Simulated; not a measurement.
# AlF2H3OSi + H2: a complex and its separated parts

The complex below is one end of an elementary step. How strongly is it bound against its free parts?

Program: an electronic-structure code, Gaussian basis. Level of theory: PBE0-D4/def2-TZVP structures, single points in def2-TZVPP, no counterpoise correction. These are calculated values, not measurements.

Levels: SPW92, PBE-D4, BLYP-D4, r2SCAN-D4, B97M-V, PBE0-D4, B3LYP-D4, r2SCAN0-D4, BHLYP-D4, CAM-B3LYP-D4, wB97X-V, wB97M-V, B2PLYP, PBE-QIDH, RPA on PBE, Hartree-Fock, MP2, CCSD, CCSD(T).

Correlated methods freeze the cores. B3LYP uses VWN-RPA correlation. B2PLYP carries no dispersion term here.

94 further runs of the same task are left out: 94 set aside as unsound or not needed.

## (1) The starting structure

The complex: 10 atoms, charge 0, spin multiplicity 1.

Atoms are counted from 1 here; the program's logs count them from 0.

Bond lengths: Al1–F3 1.640 Å, Al1–F4 1.639 Å, Al1–O6 1.663 Å, H2–H5 0.757 Å, O6–Si7 1.626 Å, Si7–H8 1.486 Å, Si7–H9 1.486 Å, Si7–H10 1.486 Å. Angles: F3–Al1–F4 118.0°, F3–Al1–O6 120.7°, F4–Al1–O6 120.3°, Al1–O6–Si7 176.2°, O6–Si7–H8 109.7°, O6–Si7–H9 109.9°, O6–Si7–H10 110.0°, H8–Si7–H9 108.9°, H8–Si7–H10 109.1°, H9–Si7–H10 109.1°.

Coordinates:

```xyz
10
AlF2H5OSi
Al   -1.4189    0.2707   -0.1481
H    -1.7980   -1.8449    0.1584
F    -2.1844   -0.1055   -1.5494
F    -2.3232    0.8412    1.0938
H    -1.4608   -1.6855    0.8166
O     0.2410    0.3465   -0.0802
Si    1.8587    0.5083   -0.0745
H     2.4872   -0.7102   -0.6488
H     2.3446    0.6903    1.3181
H     2.2537    1.6888   -0.8859
```

Its parts: AlF2H3OSi holds atoms 1, 3, 4, 6, 7, 8, 9, 10; H2 holds atoms 2, 5. Each part counts its atoms afresh in its own runs.

## (2) Relaxing AlF2H3OSi alone

The input, relax-a/in.yaml:

```yaml
crystal:
  periodic: [false, false, false]
  atoms:
    - {symbol: Al, position_ang: [-1.418866, 0.270731, -0.148064]}
    - {symbol: F, position_ang: [-2.184379, -0.105487, -1.549369]}
    - {symbol: F, position_ang: [-2.323171, 0.841246, 1.093824]}
    - {symbol: O, position_ang: [0.241012, 0.346540, -0.080247]}
    - {symbol: Si, position_ang: [1.858733, 0.508350, -0.074514]}
    - {symbol: H, position_ang: [2.487212, -0.710216, -0.648761]}
    - {symbol: H, position_ang: [2.344589, 0.690311, 1.318141]}
    - {symbol: H, position_ang: [2.253742, 1.688819, -0.885867]}
basis:
  gaussian: {orbitals: def2-TZVP}
hamiltonian: {xc: pbe0, dispersion: d4}
relax: {f_tol: 0.005, max_steps: 200}
```

Run with:

```
$ dft run in.yaml --threads 4 --pin off --events-out ev --progress --plain --max-ram 9574MiB
```

After this run come: Relaxing H2 alone; SPW92/def2-TZVPP; PBE-D4/def2-TZVPP; BLYP-D4/def2-TZVPP; r2SCAN-D4/def2-TZVPP; B97M-V/def2-TZVPP; PBE0-D4/def2-TZVPP; B3LYP-D4/def2-TZVPP; r2SCAN0-D4/def2-TZVPP; BHLYP-D4/def2-TZVPP; CAM-B3LYP-D4/def2-TZVPP; wB97X-V/def2-TZVPP; wB97M-V/def2-TZVPP; B2PLYP/def2-TZVPP; PBE-QIDH/def2-TZVPP; RPA on PBE/def2-TZVPP; CCSD(T)/def2-TZVPP; Vibrations of AlF2H3OSi; Vibrations of H2.

Q: Predict the outcome of this session. Wanted: complex less parts, CCSD(T)/def2-TZVPP; with zero-point energy; largest T1 diagnostic.

The runs gave:

```
                              quantity         value
complex less parts, CCSD(T)/def2-TZVPP  -14.8 kJ/mol
                with zero-point energy   -5.3 kJ/mol
                 largest T1 diagnostic         0.012
```

In words: At CCSD(T) the complex lies 14.8 kJ/mol below its parts. The functionals run from B3LYP-D4, off by +0.9 kJ/mol, to SPW92, off by -19.0 kJ/mol, against CCSD(T). Mean unsigned error by rung: LDA 19.0, GGA 3.6, meta-GGA 3.0, hybrid 3.0, range-separated hybrid 2.7, double hybrid 2.6 kJ/mol. PBE-D4 gives a relative energy 3.6 kJ/mol too low, inside chemical accuracy (1 kcal/mol, 4.2 kJ/mol). The complex's frequency run has imaginary modes: the structure is no minimum, so both the energy and the zero-point correction are in doubt. No counterpoise was applied, and triple zeta lacks some correlation, so the CCSD(T) reference has a basis error of its own, and close matches with it are partly luck.

Cost: 160 of the runs behind this (inputs of 2 to 10 atoms) needed 0.1 s to 2.7 min of wall time each (median 1.9 s), on 4 threads of Arm Neoverse V1. Of these: PBE-D4/def2-TZVPP (7 runs, 2 to 10 atoms), 0.1 to 1.9 s each; B3LYP-D4/def2-TZVPP (7 runs, 2 to 10 atoms), 0.1 to 2.6 s each; r2SCAN-D4/def2-TZVPP (7 runs, 2 to 10 atoms), 0.35 to 4.3 s each; PBE0-D4/def2-TZVP relaxation (4 runs, 2 to 8 atoms), 0.15 to 26 s each; B97M-V/def2-TZVPP (7 runs, 2 to 10 atoms), 0.2 to 8.5 s each; PBE0-D4/def2-TZVP (2 runs, 10 atoms), 1.7 to 2.5 min each. This isn't a like-for-like benchmark. The hosts were shared, so the times are rough. The program was a development build.
